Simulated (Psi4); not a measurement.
# TPSS/cc-pVDZ run of CHFGaN (SMILES N#[C][GaH][F]), part 2 of 2

Psi4 1.11.

## Step 3: The distorted shape: the energy at TPSS/cc-pVDZ

Input file chfgan.dat:

```
memory 2200 MB

molecule {
  0 1
  N      1.148155    -1.876790     1.293019
  C      0.575155    -1.084290     0.683319
  Ga    -0.325545     0.299410    -0.318481
  F     -1.790545    -0.273090    -1.065581
  H      0.179200     1.982700    -0.525600
  units angstrom
  symmetry c1
}

set basis cc-pVDZ
set puream true
set e_convergence 1e-09
set d_convergence 1e-08
set scf_type pk
set dft_radial_points 99
set dft_spherical_points 590

result = energy("tpss")
print_variables()
```

Run with:

```bash
$ psi4 -i chfgan.dat -o chfgan.out -n 1
```

chfgan.out:

```text
Psi4 1.11 release

   => Loading Basis Set <=

    Name: CC-PVDZ
    Role: ORBITAL
    Keyword: BASIS

         ---------------------------------------------------------
                                   SCF
                              RKS Reference
                        1 Threads,   2098 MiB Core
         ---------------------------------------------------------

  ==> Geometry <==

    Molecular point group: c1
    Full point group: C1

    Geometry (in Angstrom), charge = 0, multiplicity = 1:

       Center              X                  Y                   Z               Mass
    ------------   -----------------  -----------------  -----------------  -----------------
         N            1.437846964551    -1.686722691061     1.435877875561    14.003074004430
         C            0.864846964551    -0.894222691061     0.826177875561    12.000000000000
         GA          -0.035853035449     0.489477308939    -0.175622124439    68.925573500000
         F           -1.500853035449    -0.083022691061    -0.922722124439    18.998403162730
         H            0.468891964551     2.172767308939    -0.382741124439     1.007825032230

  Running in c1 symmetry.

  Rotational constants: A =      0.47798  B =      0.09795  C =      0.08129 [cm^-1]
  Rotational constants: A =  14329.47367  B =   2936.36689  C =   2436.98487 [MHz]
  Nuclear repulsion =  222.430219539516770

  Charge       = 0
  Multiplicity = 1
  Electrons    = 54
  Nalpha       = 27
  Nbeta        = 27

  ==> Algorithm <==

  SCF Algorithm Type is PK.
  DIIS enabled.
  MOM disabled.
  Fractional occupation disabled.
  Guess Type is SAD.
  Energy threshold   = 1.00e-09
  Density threshold  = 1.00e-08
  Integral threshold = 1.00e-12

  ==> Primary Basis <==

  Basis Set: CC-PVDZ
    Blend: CC-PVDZ
    Number of shells: 32
    Number of basis functions: 74
    Number of Cartesian functions: 79
    Spherical Harmonics?: true
    Max angular momentum: 2

  ==> DFT Potential <==

   => LibXC <=

    Version 7.1.2

   => Composite Functional: TPSS <=

    TPSS Meta-GGA XC Functional

    Deriv               =              1
    GGA                 =           TRUE
    Meta                =           TRUE

    Exchange Hybrid     =          FALSE
    MP2 Hybrid          =          FALSE

   => Exchange Functionals <=

    1.0000   XC_MGGA_X_TPSS

   => Correlation Functionals <=

    1.0000   XC_MGGA_C_TPSS

   => LibXC Density Thresholds  <==

    XC_MGGA_C_TPSS:  1.00E-15
    XC_MGGA_X_TPSS:  1.00E-15

   => Molecular Quadrature <=

    Radial Scheme          =       TREUTLER
    Pruning Scheme         =           NONE
    Nuclear Scheme         =       TREUTLER

    Blocking Scheme        =         OCTREE
    BS radius alpha        =              1
    Pruning alpha          =              1
    Radial Points          =             99
    Spherical Points       =            590
    Total Points           =         280366
    Total Blocks           =           2085
    Max Points             =            256
    Max Functions          =             74
    Weights Tolerance      =       1.00E-15

  ==> Integral Setup <==

  Using in-core PK algorithm.
   Calculation information:
      Number of atoms:                   5
      Number of AO shells:              32
      Number of primitives:            161
      Number of atomic orbitals:        79
      Number of basis functions:        74

      Integral cutoff                 1.00e-12
      Number of threads:                 1

  Performing in-core PK
  Using 7703400 doubles for integral storage.
  We computed 128521 shell quartets total.
  Whereas there are 139656 unique shell quartets.

  ==> DiskJK: Disk-Based J/K Matrices <==

    J tasked:                  Yes
    K tasked:                   No
    wK tasked:                  No
    Memory [MiB]:              333
    Schwarz Cutoff:          1E-12

  Cached 100.0% of DFT collocation blocks in 1.211 [GiB].

  Minimum eigenvalue in the overlap matrix is 5.9525566743E-03.
  Reciprocal condition number of the overlap matrix is 1.6438420620E-03.
    Using symmetric orthogonalization.

  ==> Pre-Iterations <==

  SCF Guess: Superposition of Atomic Densities via on-the-fly atomic UHF (no occupation information).

   -------------------------
    Irrep   Nso     Nmo
   -------------------------
     A         74      74
   -------------------------
    Total      74      74
   -------------------------

  ==> Iterations <==

                        Total Energy        Delta E     RMS |[F,P]|

   @RKS iter SAD: -2114.23222810154675   -2.11423e+03   0.00000e+00
   @RKS iter   1: -2117.39906791441808   -3.16684e+00   1.51583e-02 ADIIS/DIIS
   @RKS iter   2: -2116.74876881857335    6.50299e-01   2.74411e-02 ADIIS/DIIS
   @RKS iter   3: -2118.11741860071561   -1.36865e+00   3.55403e-03 ADIIS/DIIS
   @RKS iter   4: -2118.03910178579599    7.83168e-02   6.72057e-03 ADIIS/DIIS
   @RKS iter   5: -2118.15476357156103   -1.15662e-01   8.65189e-04 ADIIS/DIIS
   @RKS iter   6: -2118.15649583952154   -1.73227e-03   4.43153e-04 ADIIS/DIIS
   @RKS iter   7: -2118.15690795720138   -4.12118e-04   9.59422e-05 DIIS
   @RKS iter   8: -2118.15694028984080   -3.23326e-05   1.33119e-05 DIIS
   @RKS iter   9: -2118.15694091942078   -6.29580e-07   3.42156e-06 DIIS
   @RKS iter  10: -2118.15694097810592   -5.86851e-08   2.85398e-07 DIIS
   @RKS iter  11: -2118.15694097848382   -3.77895e-10   4.63780e-08 DIIS
   @RKS iter  12: -2118.15694097848564   -1.81899e-12   1.30746e-08 DIIS
   @RKS iter  13: -2118.15694097849064   -5.00222e-12   2.06988e-09 DIIS
  Energy and wave function converged.

  ==> Post-Iterations <==

   Electrons on quadrature grid:
      Ntotal   =   53.9999984211 ; deviation = -1.579e-06

    Orbital Energies [Eh]
    ---------------------

    Doubly Occupied:

       1A   -371.678160     2A    -45.561177     3A    -40.333219
       4A    -40.328860     5A    -40.328579     6A    -24.413751
       7A    -14.135026     8A    -10.034619     9A     -5.411501
      10A     -3.717082    11A     -3.707416    12A     -3.704899
      13A     -1.084244    14A     -0.856780    15A     -0.815399
      16A     -0.813465    17A     -0.810660    18A     -0.806456
      19A     -0.802444    20A     -0.503972    21A     -0.404152
      22A     -0.360264    23A     -0.353999    24A     -0.337841
      25A     -0.326119    26A     -0.320208    27A     -0.308098

    Virtual:

      28A     -0.113723    29A     -0.071098    30A     -0.047944
      31A      0.017595    32A      0.049755    33A      0.104220
      34A      0.127735    35A      0.172169    36A      0.183713
      37A      0.245993    38A      0.295752    39A      0.358781
      40A      0.381086    41A      0.410655    42A      0.438744
      43A      0.507331    44A      0.528312    45A      0.534084
      46A      0.667030    47A      0.704057    48A      0.750282
      49A      0.810625    50A      0.827101    51A      1.021897
      52A      1.068000    53A      1.079895    54A      1.183268
      55A      1.222900    56A      1.271926    57A      1.282528
      58A      1.379690    59A      1.406236    60A      1.442127
      61A      1.521577    62A      1.726676    63A      1.840282
      64A      1.841552    65A      2.172871    66A      2.317440
      67A      2.358567    68A      2.387260    69A      2.795169
      70A      3.532251    71A      3.535544    72A      3.541774
      73A      3.581511    74A      3.631818

    Final Occupation by Irrep:
              A
    DOCC [    27 ]
    NA   [    27 ]
    NB   [    27 ]

  @RKS Final Energy: -2118.15694097849064

   => Energetics <=

    Nuclear Repulsion Energy =            222.4302195395167701
    One-Electron Energy =               -3390.0127583857311038
    Two-Electron Energy =                1147.5507409800911773
    DFT Exchange-Correlation Energy =     -98.1251431123672972
    Empirical Dispersion Energy =           0.0000000000000000
    VV10 Nonlocal Energy =                  0.0000000000000000
    Total Energy =                      -2118.1569409784906384

Computation Completed

Properties will be evaluated at   0.000000,   0.000000,   0.000000 [a0]

Properties computed using the SCF density matrix

 Multipole Moments:

 ------------------------------------------------------------------------------------
     Multipole            Electronic (a.u.)      Nuclear  (a.u.)        Total (a.u.)
 ------------------------------------------------------------------------------------

 L = 1.  Multiply by 2.5417464519 to convert [e a0] to [Debye]
 Dipole X            :         -2.0701320            2.0858440            0.0157120
 Dipole Y            :          2.0772013           -1.0828798            0.9943214
 Dipole Z            :         -1.9574244            1.6566970           -0.3007274
 Magnitude           :                                                    1.0389220

 ------------------------------------------------------------------------------------

	total time  =         30 seconds =       0.50 minutes

  Variable Map:
  ----------------------------------------------------------------------------
  "CURRENT ENERGY"              =>   -2118.156940978491
  "CURRENT REFERENCE ENERGY"    =>   -2118.156940978491
  "DD SOLVATION ENERGY"         =>       0.000000000000
  "DFT FUNCTIONAL TOTAL ENERGY" =>   -2118.156940978491
  "DFT TOTAL ENERGY"            =>   -2118.156940978491
  "DFT VV10 ENERGY"             =>       0.000000000000
  "DFT XC ENERGY"               =>     -98.125143112367
  "GRID ELECTRONS ALPHA"        =>      26.999999210557
  "GRID ELECTRONS BETA"         =>      26.999999210557
  "GRID ELECTRONS TOTAL"        =>      53.999998421114
  "NUCLEAR REPULSION ENERGY"    =>     222.430219539517
  "ONE-ELECTRON ENERGY"         =>   -3390.012758385731
  "PCM POLARIZATION ENERGY"     =>       0.000000000000
  "PE ENERGY"                   =>       0.000000000000
  "SCF ITERATION ENERGY"        =>   -2118.156940978491
  "SCF ITERATIONS"              =>      13.000000000000
  "SCF TOTAL ENERGY"            =>   -2118.156940978491
  "TWO-ELECTRON ENERGY"         =>    1147.550740980091
  "XC GRID RADIAL POINTS"       =>      99.000000000000
  "XC GRID SPHERICAL POINTS"    =>     590.000000000000
  "XC GRID TOTAL POINTS"        =>  280366.000000000000

  Array Variable Map:
  ----------------------------------------------------------------------------
  "CURRENT DIPOLE"              =>       0.015711983187 ... -0.300727413530 1 by 3
  "SCF DIPOLE"                  =>       0.015711983187 ... -0.300727413530 1 by 3
  "SCF TOTAL ENERGIES"          =>   -2114.232228101547 ... -2118.156940978491 1 by 14

    Psi4 run time: 0:00:29.80
```

Wall time 31 s (1 thread of AMD EPYC 7B13 (Zen 3), shared host); peak memory 1.7 GiB.

## Step 4: What came out

The summary covers parts 1 to 2.

Level: TPSS/cc-pVDZ.

```
                                                          quantity           value
                                         first shape: total energy  -2118.16732 Eh
                                        first shape: dipole moment          2.94 D
                                          first shape: HOMO energy        -8.42 eV
                                          first shape: LUMO energy        -3.06 eV
                                        first shape: HOMO–LUMO gap         5.36 eV
                             first shape: largest force on an atom      2.714 eV/Å
                                     distorted shape: total energy  -2118.15694 Eh
                                    distorted shape: dipole moment          2.64 D
                                      distorted shape: HOMO energy        -8.38 eV
                                      distorted shape: LUMO energy        -3.09 eV
                                    distorted shape: HOMO–LUMO gap         5.29 eV
energy change with the Ga3–H5 bond stretched from 1.539 to 1.770 Å        0.283 eV
```

In words: With the Ga3–H5 bond stretched from 1.539 to 1.770 Å the energy rises by 0.28 eV (27.3 kJ/mol). The first shape isn't relaxed at this level, so the change isn't measured from a minimum. The largest force (first shape) is 2.71 eV/Å: the shape isn't a stationary point for this species at this level.
